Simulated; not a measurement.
# TaS3: one candidate structure, part 2 of 4

Aim: relax TaS3 from this start, BCl3 type (P6_3/m, No. 176), and see where it ends.

DFT PBE, scalar-relativistic, plane waves, PAW.

### Step 3. Rough relaxation on the coarse mesh (candidate A)

File input.yaml:

```yaml
crystal:
  lattice:
    - [5.9732303479, 0.0, 0.0]
    - [-2.986615174, 5.172969224, 0.0]
    - [0.0, 0.0, 6.4349788145]
  atoms:
    - { symbol: Ta, position: [0.3333333333, 0.6666666667, 0.25] }
    - { symbol: Ta, position: [0.6666666667, 0.3333333333, 0.75] }
    - { symbol: S, position: [0.0455, 0.3763, 0.25] }
    - { symbol: S, position: [0.6692, 0.0455, 0.75] }
    - { symbol: S, position: [0.6237, 0.6692, 0.25] }
    - { symbol: S, position: [0.9545, 0.6237, 0.75] }
    - { symbol: S, position: [0.3308, 0.9545, 0.25] }
    - { symbol: S, position: [0.3763, 0.3308, 0.75] }
basis:
  ecutwfc: 420
kpoints:
  mp_grid: { grid: [3, 3, 4] }
hamiltonian:
  xc: pbe
scf:
  occupations: { method: gaussian, width: 0.1 }
  lower_state_search: "off"
output:
  forces: true
  stress: true
  eigenvalues: true
relax:
  adjacent_minimum: "off"
  f_tol: 0.04
  max_steps: 70
  cell: { stress_tol: 0.4 }
```

Launch:

```sh
> dft run input.yaml --threads 1 --pin off --max-ram 2560MiB --backend cpu --events-out ev --progress --plain --runs-dir out
```

The program printed:

```text
Warning: RAYON_NUM_THREADS=1 ignored (pool sized by the plan → 1); use --threads N
Engine: dft, aarch64-unknown-linux-gnu
Pseudopotentials: kind: paw
Pseudopotential: Ta, paw, valence charge 13, recommended cutoff 420 eV (normal), Ta.paw
Pseudopotential: S, paw, valence charge 6, recommended cutoff 420 eV (normal), S.paw
Functional definition: PBE
  parameter kappa = 0.804
  parameter beta = 0.06672455060314922
  exchange = pbe_x(kappa = kappa, mu = beta*pi^2/3)
  correlation = pbe_c(beta = beta)
Crystal: 8 atoms, lattice volume = 198.837 Å³
Basis set: ecut = 420 eV, 3897 PW (Γ), exchange–correlation on 80×80×90 points (8 copies of the dense FFT grid, shifted against one another)
Bands: 39, of which v1, the nominal top of the filled ones, is band 31 counted from 1 (30 counted from 0)
Symmetry: 12 space group operations
Space group: P63/m (ITA 176), of the structure as read, at distance tolerance 5.8e-5 Å
k-points: 9 of 36
Non-local potential: Ta, projectors of the file, l = 0: 3, l = 1: 2, l = 2: 2, l = 3: 1
Non-local potential: S, projectors of the file, l = 0: 2, l = 1: 2, l = 2: 2
PAW form: soft (Blöchl's): semilocal exchange-correlation on the pseudo side does not see the compensation charge
PAW one-centre angular grid: Ta, 590 points (default); XC on 64 Gauss nodes
PAW one-centre angular grid: S, 110 points (default); XC on 64 Gauss nodes
Initial density: superposition of atomic densities (neutral atoms: chi_scale 0, normalization atom), corrected by the library's trained network
Initial wavefunctions: pseudopotential atomic-orbital guess
Functional: x = pbe(κ = 0.804, μ = 0.2195149727645171), c = pbe(β = 0.06672455060314922)
SCF iter   1: F=—  HF=-25240.378405 eV  |F-HF|=—  |Δ(HF+E_count)|=         —  Δρ=2.06e-2  dr2=1.65e0  ethr=1.77e-3  ⟨swp⟩=7.8  Hψ=1702  notcnv=0  defer=3
preconditioner: auto → LDOS  [metal: Δε(μ)=0.017 eV  Ē_g=8.267 eV  σ=0.100 eV  W_gap=0.10  n_scr=28 (ndim 8)  ℏωp=17.9 eV  f_vac=0.029  D(μ)=9.54/eV (n_scr^D=84)  β→1.0]
SCF iter   2: F=—  HF=-25240.139421 eV  |F-HF|=—  |Δ(HF+E_count)|=   2.39e-1  Δρ=1.43e-2  dr2=2.23e-1  ethr=1.77e-3  ⟨swp⟩=3.8  Hψ=803  notcnv=0  defer=11
SCF iter   3: F=—  HF=-25240.088826 eV  |F-HF|=—  |Δ(HF+E_count)|=   5.06e-2  Δρ=3.59e-3  dr2=5.81e-2  ethr=3.60e-4  ⟨swp⟩=2.0  Hψ=680  notcnv=0  defer=11
SCF iter   4: F=—  HF=-25240.082184 eV  |F-HF|=—  |Δ(HF+E_count)|=   6.64e-3  Δρ=1.56e-3  dr2=9.21e-3  ethr=9.37e-5  ⟨swp⟩=1.9  Hψ=481  notcnv=0  defer=11
SCF iter   5: F=—  HF=-25240.080577 eV  |F-HF|=—  |Δ(HF+E_count)|=   1.61e-3  Δρ=3.60e-4  dr2=3.22e-4  ethr=1.49e-5  ⟨swp⟩=2.8  Hψ=581  notcnv=0  defer=11
SCF iter   6: F=—  HF=-25240.080551 eV  |F-HF|=—  |Δ(HF+E_count)|=   2.61e-5  Δρ=1.02e-4  dr2=2.17e-5  ethr=5.19e-7  ⟨swp⟩=2.7  Hψ=631  notcnv=0  defer=11
SCF iter   7: F=—  HF=-25240.080620 eV  |F-HF|=—  |Δ(HF+E_count)|=   6.88e-5  Δρ=2.13e-5  dr2=7.29e-7  ethr=3.49e-8  ⟨swp⟩=2.1  Hψ=543  notcnv=0  defer=11
SCF iter   8: F=-25240.080621 eV  HF=-25240.080621 eV  |F-HF|=1.81e-8  |Δ(HF+E_count)|=   1.22e-6  Δρ=6.20e-6  dr2=9.27e-8  ethr=1.61e-10  ⟨swp⟩=12.2  Hψ=1833  notcnv=0
SCF 1 converged in 8 iterations: F = -25240.080621 eV  dr2 = 9.27e-8
relax step   1: F+E_penalty+E_count = -25240.08062112 eV  Δ(F+E_penalty+E_count) = +0.000e0 eV  max|allowed force component| = 3.063e1 eV/Å  Δτ_max = 0.0000 Å  P = +84.472 GPa  Ω = 198.837 Å³  (8 SCF iters, dr2 threshold 1.00e-7 eV, accepted)
Crystal: 8 atoms, lattice volume = 210.468 Å³
Basis set: ecut = 420 eV, 4095 PW (Γ), exchange–correlation on 80×80×90 points (8 copies of the dense FFT grid, shifted against one another)
Initial density: handed on by an earlier stage of this run
Initial wavefunctions: those handed on with the density
SCF iter   1: F=—  HF=-25270.874281 eV  |F-HF|=—  |Δ(HF+E_count)|=         —  Δρ=4.59e-2  dr2=1.11e1  ethr=3.10e-3  ⟨swp⟩=7.4  Hψ=1701  notcnv=0  defer=8
preconditioner: auto → LDOS  [metal: Δε(μ)=0.032 eV  Ē_g=7.735 eV  σ=0.100 eV  W_gap=0.18  n_scr=28 (ndim 8)  ℏωp=17.4 eV  f_vac=0.015  D(μ)=15.18/eV (n_scr^D=162)  β→1.0]
SCF iter   2: F=—  HF=-25268.923349 eV  |F-HF|=—  |Δ(HF+E_count)|=    1.95e0  Δρ=3.44e-2  dr2=1.38e0  ethr=3.10e-3  ⟨swp⟩=3.3  Hψ=774  notcnv=0  defer=11
SCF iter   3: F=—  HF=-25268.578581 eV  |F-HF|=—  |Δ(HF+E_count)|=   3.45e-1  Δρ=1.06e-2  dr2=5.10e-1  ethr=2.23e-3  ⟨swp⟩=2.0  Hψ=662  notcnv=0  defer=11
SCF iter   4: F=—  HF=-25268.526487 eV  |F-HF|=—  |Δ(HF+E_count)|=   5.21e-2  Δρ=4.71e-3  dr2=8.37e-2  ethr=8.23e-4  ⟨swp⟩=2.1  Hψ=547  notcnv=0  defer=11
SCF iter   5: F=—  HF=-25268.510059 eV  |F-HF|=—  |Δ(HF+E_count)|=   1.64e-2  Δρ=7.87e-4  dr2=1.90e-3  ethr=1.35e-4  ⟨swp⟩=2.9  Hψ=618  notcnv=0  defer=11
SCF iter   6: F=—  HF=-25268.509958 eV  |F-HF|=—  |Δ(HF+E_count)|=   1.02e-4  Δρ=1.37e-4  dr2=3.87e-5  ethr=3.06e-6  ⟨swp⟩=3.0  Hψ=713  notcnv=0  defer=11
SCF iter   7: F=—  HF=-25268.509901 eV  |F-HF|=—  |Δ(HF+E_count)|=   5.68e-5  Δρ=4.50e-5  dr2=5.88e-6  ethr=6.25e-8  ⟨swp⟩=2.0  Hψ=514  notcnv=0  defer=11
SCF iter   8: F=-25268.509901 eV  HF=-25268.509901 eV  |F-HF|=1.57e-7  |Δ(HF+E_count)|=   3.12e-7  Δρ=1.28e-5  dr2=4.85e-7  ethr=1.29e-9  ⟨swp⟩=11.3  Hψ=1815  notcnv=0
SCF 2 converged in 8 iterations: F = -25268.509901 eV  dr2 = 4.85e-7
relax step   2: F+E_penalty+E_count = -25268.50990116 eV  Δ(F+E_penalty+E_count) = -2.843e1 eV  max|allowed force component| = 9.833e0 eV/Å  Δτ_max = 0.1950 Å  P = +29.010 GPa  Ω = 210.468 Å³  energy of the carried Pulay correction = -2.010e-3 eV  (8 SCF iters, dr2 threshold 8.00e-7 eV, accepted)
Crystal: 8 atoms, lattice volume = 228.006 Å³
Basis set: ecut = 420 eV, 4485 PW (Γ), exchange–correlation on 80×80×90 points (8 copies of the dense FFT grid, shifted against one another)
SCF iter   1: F=—  HF=-25274.299298 eV  |F-HF|=—  |Δ(HF+E_count)|=         —  Δρ=1.80e-2  dr2=2.20e0  ethr=3.10e-3  ⟨swp⟩=7.8  Hψ=1503  notcnv=0
preconditioner: auto → LDOS  [metal: Δε(μ)=0.068 eV  Ē_g=6.819 eV  σ=0.100 eV  W_gap=0.34  n_scr=40 (ndim 8)  ℏωp=16.7 eV  f_vac=0.021  D(μ)=12.84/eV (n_scr^D=144)  β→1.0]
SCF iter   2: F=—  HF=-25273.965495 eV  |F-HF|=—  |Δ(HF+E_count)|=   3.34e-1  Δρ=1.37e-2  dr2=7.29e-1  ethr=3.10e-3  ⟨swp⟩=3.0  Hψ=691  notcnv=0  defer=10
SCF iter   3: F=—  HF=-25273.843727 eV  |F-HF|=—  |Δ(HF+E_count)|=   1.22e-1  Δρ=1.68e-3  dr2=1.22e-2  ethr=1.18e-3  ⟨swp⟩=2.0  Hψ=556  notcnv=0  defer=10
SCF iter   4: F=—  HF=-25273.843545 eV  |F-HF|=—  |Δ(HF+E_count)|=   1.81e-4  Δρ=4.12e-4  dr2=4.88e-4  ethr=1.96e-5  ⟨swp⟩=2.0  Hψ=543  notcnv=0  defer=10
SCF iter   5: F=—  HF=-25273.843549 eV  |F-HF|=—  |Δ(HF+E_count)|=   3.43e-6  Δρ=1.18e-4  dr2=4.29e-5  ethr=7.88e-7  ⟨swp⟩=2.0  Hψ=545  notcnv=0  defer=10
SCF iter   6: F=—  HF=-25273.843553 eV  |F-HF|=—  |Δ(HF+E_count)|=   3.91e-6  Δρ=4.15e-5  dr2=3.43e-6  ethr=6.92e-8  ⟨swp⟩=2.0  Hψ=545  notcnv=0  defer=10
SCF iter   7: F=-25273.843554 eV  HF=-25273.843554 eV  |F-HF|=1.51e-9  |Δ(HF+E_count)|=   1.26e-6  Δρ=9.03e-6  dr2=1.79e-7  ethr=1.29e-9  ⟨swp⟩=11.7  Hψ=1645  notcnv=0
SCF 3 converged in 7 iterations: F = -25273.843554 eV  dr2 = 1.79e-7
relax step   3: F+E_penalty+E_count = -25273.84355407 eV  Δ(F+E_penalty+E_count) = -5.334e0 eV  max|allowed force component| = 3.797e0 eV/Å  Δτ_max = 0.0406 Å  P = +9.945 GPa  Ω = 228.006 Å³  energy of the carried Pulay correction = -4.834e-3 eV  (7 SCF iters, dr2 threshold 8.00e-7 eV, accepted)
[... from here on, the SCF cycles and remarks between the steps are left out ...]
relax step   4: F+E_penalty+E_count = -25275.42045608 eV  Δ(F+E_penalty+E_count) = -1.577e0 eV  max|allowed force component| = 1.148e0 eV/Å  Δτ_max = 0.0937 Å  P = +1.678 GPa  Ω = 218.124 Å³  energy of the carried Pulay correction = -3.271e-3 eV  (6 SCF iters, dr2 threshold 8.00e-7 eV, accepted)
relax step   5: F+E_penalty+E_count = -25275.99169968 eV  Δ(F+E_penalty+E_count) = -5.712e-1 eV  max|allowed force component| = 4.724e-1 eV/Å  Δτ_max = 0.0452 Å  P = -1.429 GPa  Ω = 206.635 Å³  energy of the carried Pulay correction = -1.360e-3 eV  (6 SCF iters, dr2 threshold 8.00e-7 eV, accepted)
relax step   6: F+E_penalty+E_count = -25276.59178754 eV  Δ(F+E_penalty+E_count) = -6.001e-1 eV  max|allowed force component| = 3.628e-1 eV/Å  Δτ_max = 0.0395 Å  P = -3.096 GPa  Ω = 193.790 Å³  energy of the carried Pulay correction = +9.090e-4 eV  (6 SCF iters, dr2 threshold 8.00e-7 eV, accepted)
relax step   7: F+E_penalty+E_count = -25277.35801428 eV  Δ(F+E_penalty+E_count) = -7.662e-1 eV  max|allowed force component| = 3.836e-1 eV/Å  Δτ_max = 0.0443 Å  P = -4.793 GPa  Ω = 181.475 Å³  energy of the carried Pulay correction = +3.228e-3 eV  (7 SCF iters, dr2 threshold 8.00e-7 eV, accepted)
relax step   8: F+E_penalty+E_count = -25278.31789063 eV  Δ(F+E_penalty+E_count) = -9.599e-1 eV  max|allowed force component| = 8.599e-1 eV/Å  Δτ_max = 0.0446 Å  P = -4.304 GPa  Ω = 168.120 Å³  energy of the carried Pulay correction = +5.921e-3 eV  (7 SCF iters, dr2 threshold 8.00e-7 eV, accepted)
relax step   9: F+E_penalty+E_count = -25279.52333303 eV  Δ(F+E_penalty+E_count) = -1.205e0 eV  max|allowed force component| = 1.077e0 eV/Å  Δτ_max = 0.0600 Å  P = -2.650 GPa  Ω = 155.450 Å³  energy of the carried Pulay correction = +8.663e-3 eV  (7 SCF iters, dr2 threshold 8.00e-7 eV, accepted)
relax step  10: F+E_penalty+E_count = -25280.47912881 eV  Δ(F+E_penalty+E_count) = -9.558e-1 eV  max|allowed force component| = 8.730e-1 eV/Å  Δτ_max = 0.0667 Å  P = +2.609 GPa  Ω = 143.656 Å³  energy of the carried Pulay correction = +1.140e-2 eV  (7 SCF iters, dr2 threshold 8.00e-7 eV, accepted)
relax step  11: F+E_penalty+E_count = -25280.21575306 eV  Δ(F+E_penalty+E_count) = +2.634e-1 eV  max|allowed force component| = 1.417e0 eV/Å  Δτ_max = 0.1909 Å  P = +15.633 GPa  Ω = 138.440 Å³  energy of the carried Pulay correction = +1.267e-2 eV  (7 SCF iters, dr2 threshold 8.00e-7 eV, rejected (line search))
relax step  12: F+E_penalty+E_count = -25280.80271986 eV  Δ(F+E_penalty+E_count) = -3.236e-1 eV  max|allowed force component| = 8.173e-1 eV/Å  Δτ_max = 0.0632 Å  P = +3.308 GPa  Ω = 144.850 Å³  energy of the carried Pulay correction = +1.111e-2 eV  (9 SCF iters, accepted)
relax step  13: F+E_penalty+E_count = -25281.15592647 eV  Δ(F+E_penalty+E_count) = -3.532e-1 eV  max|allowed force component| = 3.302e-1 eV/Å  Δτ_max = 0.0576 Å  P = +1.879 GPa  Ω = 146.592 Å³  energy of the carried Pulay correction = +1.070e-2 eV  (7 SCF iters, dr2 threshold 8.00e-7 eV, accepted)
relax step  14: F+E_penalty+E_count = -25281.37875092 eV  Δ(F+E_penalty+E_count) = -2.228e-1 eV  max|allowed force component| = 4.807e-1 eV/Å  Δτ_max = 0.0375 Å  P = +3.347 GPa  Ω = 143.554 Å³  energy of the carried Pulay correction = +1.142e-2 eV  (6 SCF iters, dr2 threshold 8.00e-7 eV, accepted)
relax step  15: F+E_penalty+E_count = -25281.49735549 eV  Δ(F+E_penalty+E_count) = -1.186e-1 eV  max|allowed force component| = 5.714e-1 eV/Å  Δτ_max = 0.1154 Å  P = -1.215 GPa  Ω = 140.625 Å³  energy of the carried Pulay correction = +1.213e-2 eV  (6 SCF iters, dr2 threshold 8.00e-7 eV, accepted)
relax step  16: F+E_penalty+E_count = -25281.57059740 eV  Δ(F+E_penalty+E_count) = -7.324e-2 eV  max|allowed force component| = 3.736e-2 eV/Å  Δτ_max = 0.0733 Å  P = -0.681 GPa  Ω = 144.983 Å³  energy of the carried Pulay correction = +1.108e-2 eV  (6 SCF iters, dr2 threshold 8.00e-7 eV, accepted)
relax step  17: F+E_penalty+E_count = -25281.60515352 eV  Δ(F+E_penalty+E_count) = -3.456e-2 eV  max|allowed force component| = 1.108e-1 eV/Å  Δτ_max = 0.0053 Å  P = +0.009 GPa  Ω = 143.865 Å³  energy of the carried Pulay correction = +1.135e-2 eV  (5 SCF iters, dr2 threshold 8.00e-7 eV, accepted)
relax step  18: F+E_penalty+E_count = -25281.57788959 eV  Δ(F+E_penalty+E_count) = +2.726e-2 eV  max|allowed force component| = 3.076e-1 eV/Å  Δτ_max = 0.0307 Å  P = -1.918 GPa  Ω = 143.698 Å³  energy of the carried Pulay correction = +1.139e-2 eV  (5 SCF iters, dr2 threshold 7.68e-7 eV, rejected (line search))
relax step  19: F+E_penalty+E_count = -25281.61193303 eV  Δ(F+E_penalty+E_count) = -6.780e-3 eV  max|allowed force component| = 3.419e-2 eV/Å  Δτ_max = 0.0158 Å  P = +0.386 GPa  Ω = 142.187 Å³  energy of the carried Pulay correction = +1.175e-2 eV  (7 SCF iters, accepted)
relax step  20: F+E_penalty+E_count = -25281.63438425 eV  Δ(F+E_penalty+E_count) = -2.245e-2 eV  max|allowed force component| = 3.392e-2 eV/Å  Δτ_max = 0.0000 Å  P = +0.535 GPa  Ω = 142.187 Å³  stress off target by 6.39e-1 GPa  SCF on the basis re-selected at this cell (its energy is not comparable with the rows above)  (5 SCF iters)
relax step  21: F+E_penalty+E_count = -25281.63570721 eV  Δ(F+E_penalty+E_count) = -1.323e-3 eV  max|allowed force component| = 2.489e-3 eV/Å  Δτ_max = 0.0014 Å  P = +0.013 GPa  Ω = 142.855 Å³  energy of the carried Pulay correction = -9.715e-5 eV  (4 SCF iters, dr2 threshold 8.00e-7 eV, accepted)
iter 1 solved again at ethr=1.49e-7 eV; its pass at ethr=3.10e-3 eV (dr2=9.22e-5 eV) is discarded
SCF iter   1: F=—  HF=-25281.635470 eV  |F-HF|=—  |Δ(HF+E_count)|=         —  Δρ=3.86e-5  dr2=2.59e-7  ethr=1.49e-7  ⟨swp⟩=4.0  Hψ=2560  notcnv=0
preconditioner: auto → LDOS  [insulator: Δε(μ)=0.145 eV  Ē_g=8.253 eV  σ=0.100 eV  W_gap=0.69  n_scr=32 (ndim 8)  ℏωp=21.1 eV  f_vac=0.035  D(μ)=4.24/eV (n_scr^D=32)  ε∞_Penn≈7.5  β→1.0]
SCF iter   2: F=—  HF=-25281.635813 eV  |F-HF|=—  |Δ(HF+E_count)|=   3.43e-4  Δρ=8.92e-6  dr2=1.84e-7  ethr=4.18e-10  ⟨swp⟩=2.6  Hψ=672  notcnv=0
SCF iter   3: F=—  HF=-25281.635813 eV  |F-HF|=—  |Δ(HF+E_count)|=   2.08e-7  Δρ=3.32e-6  dr2=5.96e-9  ethr=2.96e-10  ⟨swp⟩=2.0  Hψ=509  notcnv=0
SCF iter   4: F=-25281.635813 eV  HF=-25281.635813 eV  |F-HF|=4.15e-10  |Δ(HF+E_count)|=   1.53e-7  Δρ=5.05e-7  dr2=7.91e-10  ethr=8.26e-12  ⟨swp⟩=7.4  Hψ=1562  notcnv=0
SCF 22 converged in 4 iterations: F = -25281.635813 eV  dr2 = 7.91e-10
relax step  22: F+E_penalty+E_count = -25281.63581291 eV  Δ(F+E_penalty+E_count) = -1.057e-4 eV  max|allowed force component| = 2.538e-3 eV/Å  Δτ_max = 0.0000 Å  P = +0.014 GPa  Ω = 142.855 Å³  stress off target by 3.38e-2 GPa  SCF on the basis re-selected at this cell (its energy is not comparable with the rows above)  (4 SCF iters)
basis re-selected at this cell: Δ(F+E_penalty+E_count) = -1.057e-4 eV, ΔP = +0.000 GPa vs the last step (what re-selecting the basis moved, of the pressure what is left beyond the Pulay correction that the steps carried, after the strain that the cell walked since its last selection, with what the two solves' SCF thresholds leave and, on support functions, any second-order correction that the steps lacked; it is no measure of the basis error at this ecutwfc). This SCF's stress stands 3.38e-2 GPa from its target on what of the cell is left free (relax.cell.stress_tol is 4.00e-1 GPa) and its largest allowed force component is 2.54e-3 eV/Å (relax.f_tol is 4.00e-2 eV/Å): within both
SCF converged after 4 iterations
Free energy (F): -25281.635813 eV
Harris-Foulkes:  -25281.635813 eV  (|F-HF|=4.15e-10)
Internal energy: -25281.614612 eV  (E = F + TS)
E sigma→0 (E₀):  -25281.625212 eV
Entropy (-TS):   -0.021201 eV (-2.650 meV/atom)
Fermi energy:    10.172775 eV
--- Per-component energies (eV) ---
  E_band       = -324.467314
  E_kinetic    = 1369.096269
  E_local      = -2789.837975  (includes V_loc(G=0)·N_el)
  E_nonlocal   = 200.302811
  E_hartree    = 1041.963987
  E_xc         = -1019.527654
  E_vxc        = -933.014126  (∫ρ·V_xc dr)
  E_paw        = -20393.979158  (= ΣΔE_a)
  E_vpaw       = -254.943990  (= ΣTr[D̂ρ^β])
  E_aug_tail   = 0.000312  (compensation charges beyond the density's cutoff)
  E_ewald      = -3689.633203
  E_smearing   = -0.021201  (= −TS)
  E_closure    = -0.000000  (closes the sum)
  Σ components = -25281.635813   (vs F -25281.635813, Δ=0.00e0)
--- Forces (eV/Å), atoms counted from 1 ---
  atom   1  Ta    -0.00000000     0.00000000    -0.00000000
  atom   2  Ta     0.00000000    -0.00000000     0.00000000
  atom   3  S      0.00176120     0.00191379     0.00000000
  atom   4  S     -0.00077679     0.00248214    -0.00000000
  atom   5  S     -0.00253799     0.00056835    -0.00000000
  atom   6  S     -0.00176120    -0.00191379    -0.00000000
  atom   7  S      0.00077679    -0.00248214     0.00000000
  atom   8  S      0.00253799    -0.00056835     0.00000000
  max |Σ_I F_I| component: 1.04e-17 eV/Å
--- Stress (GPa, compression-positive) ---
        0.033793       0.000000       0.000000
       -0.000000       0.033793       0.000000
        0.000000       0.000000      -0.026032
  P = ⅓ Tr σ = 0.0139 GPa (0.139 kbar)
--- Band table (eV; the first three rows and the last of 9) ---
  k-point 0: bands = ["-58.2960", "-58.2957", "-24.7784", "-24.7784", "-24.7631", "-24.7631", "-24.7203", "-24.7172", "-5.0939", "-2.7103", "-2.7103", "-2.5082", "-2.5082", "-1.5850", "4.0237", "4.3985", "5.1070", "5.1070", "6.9855", "7.2012", "7.2012", "7.3046", "7.3046", "7.4500", "7.9309", "7.9309", "8.1412", "8.8149", "8.8149", "10.5960", "10.5960", "10.9934", "11.4858", "11.4858", "11.9700", "13.1957", "13.1957", "13.4068", "13.4068"]
  k-point 1: bands = ["-58.2932", "-58.2930", "-24.8122", "-24.8101", "-24.7642", "-24.7642", "-24.7534", "-24.7534", "-4.3900", "-2.4968", "-2.4968", "-2.3099", "-2.3099", "-1.5111", "3.8459", "4.9728", "4.9728", "5.2732", "5.3340", "5.3340", "6.3845", "6.3845", "6.7042", "6.9604", "8.2918", "8.2918", "8.6405", "8.6405", "8.9371", "9.3120", "9.8576", "9.8576", "12.2712", "12.6516", "12.6516", "13.4053", "13.7569", "13.7569", "14.1184"]
  k-point 2: bands = ["-58.2902", "-58.2902", "-24.9018", "-24.9018", "-24.7468", "-24.7468", "-24.7468", "-24.7468", "-2.6853", "-2.6853", "-2.1749", "-2.1749", "-2.1749", "-2.1749", "4.3380", "4.3380", "4.3380", "4.3380", "4.7987", "4.7987", "7.1323", "7.1323", "7.1323", "7.1323", "7.1916", "7.1916", "8.3900", "8.3900", "8.6367", "8.6367", "8.6367", "8.6367", "13.3007", "13.3007", "13.7767", "13.7767", "13.7767", "13.7767", "15.3275"]
  k-point 8: bands = ["-58.2902", "-58.2902", "-24.9020", "-24.9020", "-24.7468", "-24.7468", "-24.7466", "-24.7466", "-2.4345", "-2.4345", "-2.3414", "-2.3414", "-2.2651", "-2.2651", "3.8112", "3.8112", "4.6560", "4.6560", "5.0844", "5.0844", "6.4536", "6.4536", "6.8346", "6.8346", "7.3332", "7.3332", "8.4910", "8.4910", "9.0901", "9.0901", "10.1124", "10.1124", "13.0787", "13.0787", "13.1874", "13.1874", "13.3507", "13.3507", "14.7226"]
--- Relaxed structure (20 steps of the walk, 18 accepted, 2 SCFs on fresh bases) ---
  F+E_penalty+E_count = -25281.63581291 eV   max|allowed force component| = 2.538e-3 eV/Å   (the final SCF, on the basis selected at the relaxed cell)
  cell:  # Å, volume = 142.8554 Å³
    - [6.988956900879855, 3.377650974965286e-11, 3.260051639629064e-28]
    - [-3.494478450469179, 6.052614222099628, 5.841801878025786e-17]
    - [7.670612370497055e-33, 7.26698143679774e-17, 3.3770790854229618]
  atoms:
    - { symbol: Ta, position: [0.33333333333333326, 0.6666666666666666, 0.24999999999999997] }
    - { symbol: Ta, position: [0.6666666666666665, 0.3333333333333332, 0.75] }
    - { symbol: S, position: [-0.07763515682490574, 0.30212114676418494, 0.24999999999999997] }
    - { symbol: S, position: [0.6202436964109093, -0.07763515682490575, 0.75] }
    - { symbol: S, position: [0.697878853235815, 0.6202436964109093, 0.24999999999999997] }
    - { symbol: S, position: [1.0776351568249054, 0.6978788532358149, 0.75] }
    - { symbol: S, position: [0.3797563035890909, 1.077635156824906, 0.24999999999999997] }
    - { symbol: S, position: [0.30212114676418494, 0.37975630358909074, 0.75] }
```

It took 93 s on 1 thread of Arm Neoverse V2, shared host; peak memory 0.42 GiB.

Relaxation path:

```
step  E - E(step 1) (eV/cell)  largest force component (eV/Å)  pressure (GPa)  volume (Å³)
   1                   0.0000                         30.6339           84.47       198.84
   2                 -28.4293                          9.8328           29.01       210.47
   3                 -33.7629                          3.7970            9.95       228.01
   4                 -35.3398                          1.1480            1.68       218.12
   5                 -35.9111                          0.4724           -1.43       206.63
   6                 -36.5112                          0.3628           -3.10       193.79
   7                 -37.2774                          0.3836           -4.79       181.48
   8                 -38.2373                          0.8599           -4.30       168.12
   9                 -39.4427                          1.0772           -2.65       155.45
  10                 -40.3985                          0.8730            2.61       143.66
  11                 -40.1351                          1.4174           15.63       138.44
  12                 -40.7221                          0.8173            3.31       144.85
  13                 -41.0753                          0.3302            1.88       146.59
  14                 -41.2981                          0.4807            3.35       143.55
  15                 -41.4167                          0.5714           -1.21       140.62
  16                 -41.4900                          0.0374           -0.68       144.98
  17                 -41.5245                          0.1108            0.01       143.87
  18                 -41.4973                          0.3076           -1.92       143.70
  19                 -41.5313                          0.0342            0.39       142.19
  20                 -41.5538                          0.0339            0.54       142.19
  21                 -41.5551                          0.0025            0.01       142.86
  22                 -41.5552                          0.0025            0.01       142.86
```

Step 1 is the start. Steps 20, 22 each repeat the geometry before them on a plane-wave basis chosen anew, so the energy can jump there without any move. Steps 11, 18 were tried and not accepted.

|  | before | after | change |
| --- | --- | --- | --- |
| a (Å) | 5.973 | 6.989 | +17.0 % |
| b (Å) | 5.973 | 6.989 | +17.0 % |
| c (Å) | 6.435 | 3.377 | -47.5 % |
| volume (Å³/atom) | 24.85 | 17.86 | -28.2 % |
| shortest distance (Å) | 1.727 | 2.546 | +47.4 % |
| space group (0.01 Å) | P6_3/m | P6_3/m | same |

Forces and stress were held to the start's 12 operations: a distortion of lower symmetry was not tested.

(Continued in part 3 of 4.)
